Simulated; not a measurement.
The system is FeAuO2.

```
Au Fe O
1.0
     1.78408    1.03004    6.73594
    -1.78408    1.03004    6.73594
     0.00000   -2.06008    6.73594
Au Fe O
1 1 2
Cartesian
  0.0000 0.0000 0.0000
  0.0000 0.0000 10.1039
  0.0000 0.0000 2.1542
  0.0000 0.0000 18.0537
```

The cell was built by a generator and needn't be a form met in nature.

Base run:

- Program: an electronic-structure code
- Functional: LDA
- Potentials or basis: built-in PAW
- Cutoff: 420 eV
- Density cutoff: 1680 eV
- k mesh: 6 × 6 × 6
- Occupations: gaussian, width 0.05 eV
- Spin: collinear spin, ferromagnetic start
- Starting moments: [0.0, 3.0, 0.0, 0.0] μB
- Hubbard terms: Au d U = 6 eV, Fe d U = 6 eV

Its results: band gap on the k mesh 0.55 eV, indirect (least direct gap 0.79 eV); pressure -25.6 GPa; net moment 5.00 μB per cell; site moments Au +0.04; Fe +4.03; O +0.31 μB; largest force 1.634 eV/Å.

Question: The run is repeated on the same cell with these changes: hubbard terms from Au d U = 6 eV, Fe d U = 6 eV to Au d U = 5 eV, Fe d U = 5 eV. What comes out?

Answer: Band gap on the k mesh 0.44 eV, indirect (least direct gap 0.74 eV); pressure -26.0 GPa; net moment 5.00 μB per cell; site moments Au +0.05; Fe +4.01; O +0.32 μB; largest force 1.483 eV/Å.

Caveats: the magnetic or orbital state may not be the lowest; spin-orbit coupling is left out, which moves the levels of the heavy elements; a cell with one magnetic atom can't hold antiferromagnetic order, which such compounds often take; the PAW data sets come from PBE, with cores solved anew for the run's functional, which leaves a small shift of forces and pressure; forces of over 1 eV/Å show positions far from the minimum, so gaps and moduli don't describe the material at rest.

A k mesh can miss the band edges.

Not every run made on this cell is shown here.

Time and hardware: of two timed runs behind this (LDA+U single point; inputs of 4 atoms), the shorter took 15 s of wall time and the longer 72 s, on 2 threads of Intel Xeon at 2.7 GHz. Launch command: `dft run input.yaml --threads 2 --pin off --max-ram 5632MiB --backend cpu --events-out ev --progress --plain --runs-dir out`. The hosts were shared, and the program was a development build.
